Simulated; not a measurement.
# RbAl3: which structure is lowest, part 4 of 4

Aim: relax 2 candidate structures of RbAl3 by the same steps and rank them by energy.

DFT PBE, scalar-relativistic, plane waves, PAW. Earlier steps stand in the parts before.

## (9) Relaxing cell and atoms (candidate B)

File input.yaml:

```yaml
crystal:
  lattice:
    - [3.9342440825, 2.2714368801, 2.1636056434]
    - [-3.9342440825, 2.2714368801, 2.1636056434]
    - [0.0, -4.5428737602, 2.1636056434]
  atoms:
    - { symbol: Rb, position: [0.0, 0.0, 0.0] }
    - { symbol: Al, position: [0.2958694137, 0.5, 0.7041305863] }
    - { symbol: Al, position: [0.7041305863, 0.2958694137, 0.5] }
    - { symbol: Al, position: [0.5, 0.7041305863, 0.2958694137] }
basis:
  ecutwfc: 420
kpoints:
  mp_grid: { grid: [12, 12, 12] }
hamiltonian:
  xc: pbe
scf:
  occupations: { method: gaussian, width: 0.1 }
output:
  forces: true
  stress: true
  eigenvalues: true
relax:
  adjacent_minimum: "off"
  f_tol: 0.01
  max_steps: 80
  cell: { stress_tol: 0.05 }
```

Started as:

```sh
$ dft run input.yaml --threads 1 --pin off --max-ram 2560MiB --backend cpu --events-out ev --progress --plain --runs-dir out
```

Output:

```text
Warning: RAYON_NUM_THREADS=1 ignored (pool sized by the plan → 1); use --threads N
Engine: dft, aarch64-unknown-linux-gnu
Pseudopotentials: kind: paw
Pseudopotential: Rb, paw, valence charge 9, recommended cutoff 420 eV (normal), Rb.paw
Pseudopotential: Al, paw, valence charge 3, recommended cutoff 420 eV (normal), Al.paw
Functional definition: PBE
  parameter kappa = 0.804
  parameter beta = 0.06672455060314922
  exchange = pbe_x(kappa = kappa, mu = beta*pi^2/3)
  correlation = pbe_c(beta = beta)
Crystal: 4 atoms, lattice volume = 116.009 Å³
Basis set: ecut = 420 eV, 2305 PW (Γ), exchange–correlation on 72×72×72 points (8 copies of the dense FFT grid, shifted against one another)
Bands: 13, of which v1, the nominal top of the filled ones, is band 9 counted from 1 (8 counted from 0)
Symmetry: 6 space group operations
Space group: R32 (ITA 155), of the structure as read, at distance tolerance 4.9e-5 Å
k-points: 189 of 1728 (time reversal used)
Non-local potential: Rb, projectors of the file, l = 0: 3, l = 1: 2, l = 2: 2
Non-local potential: Al, projectors of the file, l = 0: 2, l = 1: 2, l = 2: 1
PAW form: soft (Blöchl's): semilocal exchange-correlation on the pseudo side does not see the compensation charge
PAW one-centre angular grid: Rb, 110 points (default); XC on 64 Gauss nodes
PAW one-centre angular grid: Al, 110 points (default); XC on 64 Gauss nodes
Initial density: superposition of atomic densities (neutral atoms: chi_scale 0, normalization atom), corrected by the library's trained network
Initial wavefunctions: pseudopotential atomic-orbital guess
Functional: x = pbe(κ = 0.804, μ = 0.2195149727645171), c = pbe(β = 0.06672455060314922)
SCF iter   1: F=—  HF=-4878.289558 eV  |F-HF|=—  |Δ(HF+E_count)|=         —  Δρ=1.45e-3  dr2=4.32e-3  ethr=1.77e-3  ⟨swp⟩=6.7  Hψ=17077  notcnv=0
preconditioner: auto → Kerker (q_TF=auto, 2.000 Å⁻¹)  [metal: Δε(μ)=0.004 eV  Ē_g=8.147 eV  σ=0.100 eV  W_gap=0.02  n_scr=12 (ndim 8)  ℏωp=13.8 eV  f_vac=0.000  D(μ)=2.42/eV (n_scr^D=12)]
SCF iter   2: F=—  HF=-4878.289346 eV  |F-HF|=—  |Δ(HF+E_count)|=   2.11e-4  Δρ=9.65e-4  dr2=2.08e-3  ethr=2.40e-5  ⟨swp⟩=2.1  Hψ=4787  notcnv=0
SCF iter   3: F=—  HF=-4878.289501 eV  |F-HF|=—  |Δ(HF+E_count)|=   1.55e-4  Δρ=2.30e-4  dr2=8.08e-5  ethr=1.16e-5  ⟨swp⟩=2.5  Hψ=3314  notcnv=0
SCF iter   4: F=—  HF=-4878.289472 eV  |F-HF|=—  |Δ(HF+E_count)|=   2.92e-5  Δρ=1.03e-4  dr2=1.94e-5  ethr=4.49e-7  ⟨swp⟩=2.1  Hψ=3425  notcnv=0
SCF iter   5: F=—  HF=-4878.289472 eV  |F-HF|=—  |Δ(HF+E_count)|=   6.15e-7  Δρ=2.03e-5  dr2=2.78e-7  ethr=1.08e-7  ⟨swp⟩=2.0  Hψ=3407  notcnv=0
SCF iter   6: F=-4878.289473 eV  HF=-4878.289473 eV  |F-HF|=6.94e-9  |Δ(HF+E_count)|=   1.54e-7  Δρ=4.94e-6  dr2=2.01e-8  ethr=5.56e-10  ⟨swp⟩=6.9  Hψ=14990  notcnv=0
SCF 1 converged in 6 iterations: F = -4878.289473 eV  dr2 = 2.01e-8
relax step   1: F+E_penalty+E_count = -4878.28947261 eV  Δ(F+E_penalty+E_count) = +0.000e0 eV  max|allowed force component| = 1.347e-2 eV/Å  Δτ_max = 0.0000 Å  P = +0.007 GPa  Ω = 116.009 Å³  (6 SCF iters, dr2 threshold 1.00e-7 eV, accepted)
Crystal: 4 atoms, lattice volume = 116.088 Å³
Basis set: ecut = 420 eV, 2293 PW (Γ), exchange–correlation on 72×72×72 points (8 copies of the dense FFT grid, shifted against one another)
Initial density: handed on by an earlier stage of this run
Initial wavefunctions: those handed on with the density
iter 1 solved again at ethr=4.06e-7 eV; its pass at ethr=3.10e-3 eV (dr2=7.31e-5 eV) is discarded
SCF iter   1: F=—  HF=-4878.289968 eV  |F-HF|=—  |Δ(HF+E_count)|=         —  Δρ=1.44e-4  dr2=5.19e-5  ethr=4.06e-7  ⟨swp⟩=3.0  Hψ=18176  notcnv=0
preconditioner: auto → Kerker (q_TF=auto, 2.000 Å⁻¹)  [metal: Δε(μ)=0.007 eV  Ē_g=8.129 eV  σ=0.100 eV  W_gap=0.04  n_scr=12 (ndim 8)  ℏωp=13.8 eV  f_vac=0.000  D(μ)=2.37/eV (n_scr^D=12)]
SCF iter   2: F=—  HF=-4878.289927 eV  |F-HF|=—  |Δ(HF+E_count)|=   4.08e-5  Δρ=8.92e-5  dr2=1.94e-5  ethr=2.88e-7  ⟨swp⟩=1.0  Hψ=2457  notcnv=0
SCF iter   3: F=—  HF=-4878.289923 eV  |F-HF|=—  |Δ(HF+E_count)|=   3.91e-6  Δρ=1.20e-5  dr2=2.93e-7  ethr=1.08e-7  ⟨swp⟩=2.0  Hψ=3209  notcnv=0
SCF iter   4: F=-4878.289923 eV  HF=-4878.289923 eV  |F-HF|=6.61e-9  |Δ(HF+E_count)|=   3.16e-8  Δρ=3.18e-6  dr2=1.41e-8  ethr=4.50e-10  ⟨swp⟩=6.3  Hψ=13470  notcnv=0
SCF 2 converged in 4 iterations: F = -4878.289923 eV  dr2 = 1.41e-8
relax step   2: F+E_penalty+E_count = -4878.28992316 eV  Δ(F+E_penalty+E_count) = -4.506e-4 eV  max|allowed force component| = 1.763e-3 eV/Å  Δτ_max = 0.0027 Å  P = +0.001 GPa  Ω = 116.088 Å³  energy of the carried Pulay correction = -1.312e-5 eV  (4 SCF iters, dr2 threshold 8.09e-8 eV, accepted)
Crystal: 4 atoms, lattice volume = 116.119 Å³
iter 1 solved again at ethr=1.18e-7 eV; its pass at ethr=3.10e-3 eV (dr2=2.12e-5 eV) is discarded
SCF iter   1: F=—  HF=-4878.290038 eV  |F-HF|=—  |Δ(HF+E_count)|=         —  Δρ=7.36e-5  dr2=1.22e-5  ethr=1.18e-7  ⟨swp⟩=3.0  Hψ=18276  notcnv=0
preconditioner: auto → Kerker (q_TF=auto, 2.000 Å⁻¹)  [metal: Δε(μ)=0.005 eV  Ē_g=8.128 eV  σ=0.100 eV  W_gap=0.03  n_scr=12 (ndim 8)  ℏωp=13.8 eV  f_vac=0.000  D(μ)=2.35/eV (n_scr^D=12)]
SCF iter   2: F=—  HF=-4878.290000 eV  |F-HF|=—  |Δ(HF+E_count)|=   3.84e-5  Δρ=4.73e-5  dr2=5.02e-6  ethr=6.79e-8  ⟨swp⟩=1.0  Hψ=2457  notcnv=0
SCF iter   3: F=—  HF=-4878.289999 eV  |F-HF|=—  |Δ(HF+E_count)|=   7.95e-7  Δρ=6.13e-6  dr2=7.51e-8  ethr=2.79e-8  ⟨swp⟩=2.1  Hψ=3222  notcnv=0
SCF iter   4: F=-4878.289999 eV  HF=-4878.289999 eV  |F-HF|=2.67e-9  |Δ(HF+E_count)|=   1.68e-8  Δρ=1.75e-6  dr2=4.10e-9  ethr=8.35e-11  ⟨swp⟩=5.7  Hψ=12094  notcnv=0
SCF 3 converged in 4 iterations: F = -4878.289999 eV  dr2 = 4.10e-9
relax step   3: F+E_penalty+E_count = -4878.28999921 eV  Δ(F+E_penalty+E_count) = -7.605e-5 eV  max|allowed force component| = 6.952e-4 eV/Å  Δτ_max = 0.0012 Å  P = +0.000 GPa  Ω = 116.119 Å³  energy of the carried Pulay correction = -1.819e-5 eV  (4 SCF iters, dr2 threshold 1.50e-8 eV, accepted)
Initial wavefunctions: pseudopotential atomic-orbital guess (no wavefunctions were taken with the density)
iter 1 solved again at ethr=1.31e-7 eV; its pass at ethr=3.10e-3 eV (dr2=2.36e-5 eV) is discarded
SCF iter   1: F=—  HF=-4878.290059 eV  |F-HF|=—  |Δ(HF+E_count)|=         —  Δρ=3.83e-6  dr2=7.92e-9  ethr=1.31e-7  ⟨swp⟩=3.3  Hψ=24824  notcnv=0
eigensolver tolerance schedule: the retry pair's looser diagonalisation over-reported the residual by 2978.48 of it (diagonalisation noise at 0.14 of the residual, at the tolerance the schedule requests for it); recorded, not acted on — ethr = c·dr2/N_el stays at c = 1.0e-1
preconditioner: auto → Kerker (q_TF=auto, 2.000 Å⁻¹)  [metal: Δε(μ)=0.006 eV  Ē_g=8.128 eV  σ=0.100 eV  W_gap=0.03  n_scr=12 (ndim 8)  ℏωp=13.8 eV  f_vac=0.000  D(μ)=2.35/eV (n_scr^D=12)]
SCF iter   2: F=—  HF=-4878.290024 eV  |F-HF|=—  |Δ(HF+E_count)|=   3.51e-5  Δρ=2.23e-6  dr2=3.01e-9  ethr=4.40e-11  ⟨swp⟩=3.1  Hψ=5871  notcnv=0
SCF iter   3: F=—  HF=-4878.290024 eV  |F-HF|=—  |Δ(HF+E_count)|=   8.87e-9  Δρ=1.11e-6  dr2=1.17e-9  ethr=1.67e-11  ⟨swp⟩=2.2  Hψ=3419  notcnv=0
SCF iter   4: F=—  HF=-4878.290024 eV  |F-HF|=—  |Δ(HF+E_count)|=   2.45e-9  Δρ=2.48e-7  dr2=7.57e-11  ethr=6.50e-12  ⟨swp⟩=2.0  Hψ=3419  notcnv=0
SCF iter   5: F=-4878.290024 eV  HF=-4878.290024 eV  |F-HF|=1.82e-12  |Δ(HF+E_count)|=  1.09e-10  Δρ=7.95e-8  dr2=8.86e-12  ethr=1.00e-12  ⟨swp⟩=5.6  Hψ=11612  notcnv=0
SCF 4 converged in 5 iterations: F = -4878.290024 eV  dr2 = 8.86e-12
relax step   4: F+E_penalty+E_count = -4878.29002426 eV  Δ(F+E_penalty+E_count) = -2.505e-5 eV  max|allowed force component| = 6.903e-4 eV/Å  Δτ_max = 0.0000 Å  P = +0.001 GPa  Ω = 116.119 Å³  stress off target by 3.53e-3 GPa  SCF on the basis re-selected at this cell (its energy is not comparable with the rows above)  (5 SCF iters)
basis re-selected at this cell: Δ(F+E_penalty+E_count) = -2.505e-5 eV, ΔP = +0.000 GPa vs the last step (what re-selecting the basis moved, of the pressure what is left beyond the Pulay correction that the steps carried, after the strain that the cell walked since its last selection, with what the two solves' SCF thresholds leave and, on support functions, any second-order correction that the steps lacked; it is no measure of the basis error at this ecutwfc). This SCF's stress stands 3.53e-3 GPa from its target on what of the cell is left free (relax.cell.stress_tol is 5.00e-2 GPa) and its largest allowed force component is 6.90e-4 eV/Å (relax.f_tol is 1.00e-2 eV/Å): within both
SCF converged after 5 iterations
Free energy (F): -4878.290024 eV
Harris-Foulkes:  -4878.290024 eV  (|F-HF|=1.82e-12)
Internal energy: -4878.278272 eV  (E = F + TS)
E sigma→0 (E₀):  -4878.284148 eV
Entropy (-TS):   -0.011752 eV (-2.938 meV/atom)
Fermi energy:    4.388885 eV
--- Per-component energies (eV) ---
  E_band       = -73.539697
  E_kinetic    = 253.790528
  E_local      = -607.492710  (includes V_loc(G=0)·N_el)
  E_nonlocal   = 205.981634
  E_hartree    = 169.957841
  E_xc         = -245.298863
  E_vxc        = -217.814071  (∫ρ·V_xc dr)
  E_paw        = -4019.956364  (= ΣΔE_a)
  E_vpaw       = -47.920766  (= ΣTr[D̂ρ^β])
  E_aug_tail   = -0.000007  (compensation charges beyond the density's cutoff)
  E_ewald      = -635.260330
  E_smearing   = -0.011752  (= −TS)
  E_closure    = 0.000000  (closes the sum)
  Σ components = -4878.290024   (vs F -4878.290024, Δ=0.00e0)
--- Forces (eV/Å), atoms counted from 1 ---
  atom   1  Rb     0.00000000    -0.00000000     0.00000000
  atom   2  Al    -0.00034514    -0.00059780     0.00000000
  atom   3  Al     0.00069028     0.00000000     0.00000000
  atom   4  Al    -0.00034514     0.00059780    -0.00000000
  max |Σ_I F_I| component: 1.40e-16 eV/Å
--- Stress (GPa, compression-positive) ---
        0.002830      -0.000000       0.000000
       -0.000000       0.002830      -0.000000
        0.000000      -0.000000      -0.003534
  P = ⅓ Tr σ = 0.0007 GPa (0.007 kbar)
--- Band table (eV; the first three rows and the last of 189) ---
  k-point 0: bands = ["-22.6629", "-6.8951", "-6.8511", "-6.8511", "-3.0955", "2.2566", "2.2566", "2.9171", "4.1202", "4.1202", "5.6024", "6.2042", "6.2042"]
  k-point 1: bands = ["-22.6627", "-6.9011", "-6.8582", "-6.8501", "-3.0430", "1.7220", "2.6169", "3.0116", "3.8144", "4.5200", "5.5792", "6.2215", "6.2367"]
  k-point 2: bands = ["-22.6623", "-6.9233", "-6.8683", "-6.8498", "-2.8912", "1.1391", "2.6667", "3.3105", "3.6871", "4.8120", "5.4867", "6.2933", "6.5184"]
  k-point 188: bands = ["-22.6569", "-6.9522", "-6.9522", "-6.9381", "-0.5760", "-0.3229", "-0.3229", "2.9312", "3.6722", "3.6722", "6.9127", "7.3646", "9.7782"]
--- Relaxed structure (3 steps of the walk, 3 accepted, 1 SCFs on fresh bases) ---
  F+E_penalty+E_count = -4878.29002426 eV   max|allowed force component| = 6.903e-4 eV/Å   (the final SCF, on the basis selected at the relaxed cell)
  cell:  # Å, volume = 116.1188 Å³
    - [3.9445012407949207, 2.2773588531917603, 2.154406071767125]
    - [-3.9445012407949207, 2.2773588531917603, 2.154406071767125]
    - [-4.562204071296008e-19, -4.554717706383521, 2.154406071767125]
  atoms:
    - { symbol: Rb, position: [1.1400092882516366e-20, 4.510572623046637e-21, -1.5910665505562902e-20] }
    - { symbol: Al, position: [0.2963651956807145, 0.49999999999999983, 0.7036348043192854] }
    - { symbol: Al, position: [0.7036348043192853, 0.2963651956807145, 0.4999999999999999] }
    - { symbol: Al, position: [0.5, 0.7036348043192854, 0.2963651956807145] }
```

Run time: 2.4 min. Hardware: 1 thread of Arm Neoverse V1, shared host; peak memory 0.57 GiB.

Relaxation path:

| step | energy from step 1 (eV/cell) | largest force component (eV/Å) | pressure (GPa) | volume (Å³) |
| --- | --- | --- | --- | --- |
| 1 | 0.0000 | 0.0135 | 0.01 | 116.01 |
| 2 | -0.0005 | 0.0018 | 0.00 | 116.09 |
| 3 | -0.0005 | 0.0007 | 0.00 | 116.12 |
| 4 | -0.0006 | 0.0007 | 0.00 | 116.12 |

Step 1 is the start. Step 4 repeats the geometry before it on a plane-wave basis chosen anew for that cell, so its energy need not be comparable with the rows above.

Lengths and angles in the start's conventional setting:

|  | before | after | change |
| --- | --- | --- | --- |
| a (Å) | 7.868 | 7.889 | +0.3 % |
| b (Å) | 7.868 | 7.889 | +0.3 % |
| c (Å) | 6.491 | 6.463 | -0.4 % |
| volume (Å³/atom) | 29.00 | 29.03 | +0.1 % |
| shortest distance (Å) | 2.782 | 2.782 | 0.0 % |
| space group (0.01 Å) | R32 | R32 | same |

The run keeps the 6 symmetry operations of the start, so it could not have lowered the symmetry.

## (10) What came out

The summary covers parts 1 to 4.

Formation energies count from the elements, computed with the same settings in runs not shown here.

Rows marked E are candidates relaxed earlier by the same steps.

| candidate | start | space group at the end | atoms | volume (Å³/atom) | energy above the lowest (meV/atom) | gap on the mesh (eV) | formation energy (eV/atom) |
| --- | --- | --- | --- | --- | --- | --- | --- |
| B | random cell with space group R32 (No. 155) | R32 | 4 | 29.03 | 0.0 | 0.00 | +0.394 |
| A | BiF3 (D0_3) type (Fm-3m, No. 225) | Fm-3m | 4 | 23.97 | 142.3 | 0.00 | +0.537 |
| E1 | TiAl3 (D0_22) type (I4/mmm, No. 139) | Fm-3m | 4 | 23.94 | 142.6 | 0.00 | +0.537 |
| E2 | Cu3Au (L1_2) type (Pm-3m, No. 221) | Pm-3m | 4 | 25.89 | 276.9 | 0.00 | +0.671 |

What this shows: The lowest is B, in R32; A follows 142 meV/atom higher. Other structures, not tried here, may lie lower. The lowest formation energy here, +0.39 eV/atom, is positive, so the elements lie lower than the structures tried; another structure of the compound can lie lower.
